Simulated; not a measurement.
# NbSnP6: one candidate of a structure search, part 3 of 3

Where does this trial cell of NbSnP6 go when cell and atoms are let free?

DFT PBE, scalar-relativistic, plane waves, PAW. Earlier steps stand in the parts before.

## Step 6: Changed: ecutwfc 18.4 Ry

Input file input.yaml:

```yaml
crystal:
  lattice:
    - [0.0, 4.9742400351, 4.9742400351]
    - [4.9742400351, 0.0, 4.9742400351]
    - [4.9742400351, 4.9742400351, 0.0]
  atoms:
    - { symbol: Nb, position: [0.0, 0.0, 0.0] }
    - { symbol: Sn, position: [0.5, 0.5, 0.5] }
    - { symbol: P, position: [0.7584540697, 0.2415459303, 0.2415459303] }
    - { symbol: P, position: [0.2415459303, 0.7584540697, 0.7584540697] }
    - { symbol: P, position: [0.2415459303, 0.7584540697, 0.2415459303] }
    - { symbol: P, position: [0.7584540697, 0.2415459303, 0.7584540697] }
    - { symbol: P, position: [0.2415459303, 0.2415459303, 0.7584540697] }
    - { symbol: P, position: [0.7584540697, 0.7584540697, 0.2415459303] }
basis:
  ecutwfc: "18.4 Ry"
kpoints:
  mp_grid: { grid: [8, 8, 8] }
hamiltonian:
  xc: pbe
scf:
  occupations: { method: gaussian, width: 0.1 }
output:
  forces: true
  eigenvalues: true
  stress: true
```

Started as:

```console
> dft run input.yaml --threads 1 --pin off --max-ram 2048MiB --backend cpu --events-out ev --progress --plain --runs-dir out
```

Standard output (excerpt; [...] marks lines left out):

```text
Warning: basis.ecutwfc = 250.34475346308957 eV is below the records' recommended 420 eV, and the density's cutoff is lower with it unless basis.ecutrho_ratio is high enough to keep the records' density cutoff: compare with a run at a higher cutoff
Warning: RAYON_NUM_THREADS=1 ignored (pool sized by the plan → 1); use --threads N
[...]
Pseudopotentials: kind: paw
Pseudopotential: Nb, paw, valence charge 13, recommended cutoff 420 eV (normal), Nb.paw
Pseudopotential: Sn, paw, valence charge 14, recommended cutoff 420 eV (normal), Sn.paw
[...]
  atom   2  Sn     0.00000000     0.00000000     0.00000000
  atom   3  P      0.00107064    -0.00000000     0.00000000
  atom   4  P     -0.00107064     0.00000000    -0.00000000
  atom   5  P      0.00000000     0.00107064    -0.00000000
  atom   6  P      0.00000000    -0.00107064     0.00000000
  atom   7  P      0.00000000     0.00000000     0.00107064
  atom   8  P      0.00000000     0.00000000    -0.00107064
[...]
--- Stress (GPa, compression-positive) ---
        0.071526       0.000000       0.000000
        0.000000       0.071526      -0.000000
        0.000000      -0.000000       0.071526
  P = ⅓ Tr σ = 0.0715 GPa (0.715 kbar)
--- Band table (eV; the first three rows and the last of 29) ---
[...]
```

Run time: 2.4 s. Hardware: 1 thread of AMD EPYC 9R45 (Zen 5), shared host; peak memory 0.48 GiB.

| run | ending | energy change | pressure (GPa) | gap (eV) | force (eV/Å) | cycles | time |
| --- | --- | --- | --- | --- | --- | --- | --- |
| step 5 | converged | 0 | 0.0 | 0.00 | 0.00 | - | 24 s |
| variant | converged | +242.1 meV/atom | 0.1 | 0.00 | 0.00 | 7 | 2.4 s |

Changing the cutoff moves the energy by +242.1 meV/atom. The lower cutoff gives the higher energy: the smaller basis describes the state less well. The log warns that the cutoff is under what these potentials recommend, so the shift is basis error. The variant is not converged in its settings.

## Step 7: Outcome

This closing draws on all 3 parts. Changes of volume or cell count from the first structure of part 1.

```
                                  quantity                                                                      value
    symmetry at the end (tolerance 0.05 Å)                                                space group Fm-3m (No. 225)
                         conventional cell  a = 9.948 Å, b = 9.948 Å, c = 9.948 Å, α = 90.00°, β = 90.00°, γ = 90.00°
                                    volume                                                              30.77 Å³/atom
energy over the elements, grey Sn, black P                                                              +1.01 eV/atom
                           gap on the mesh                                                               none (metal)
```

**Reading.** The space group Fm-3m (No. 225) is kept, and the volume per atom grows by 51.4 % from the first guess. With a positive formation energy it can't be a ground state. No finished test with a distortion of lower symmetry is shown, so the end may be a saddle point. Other magnetic orders were not searched.
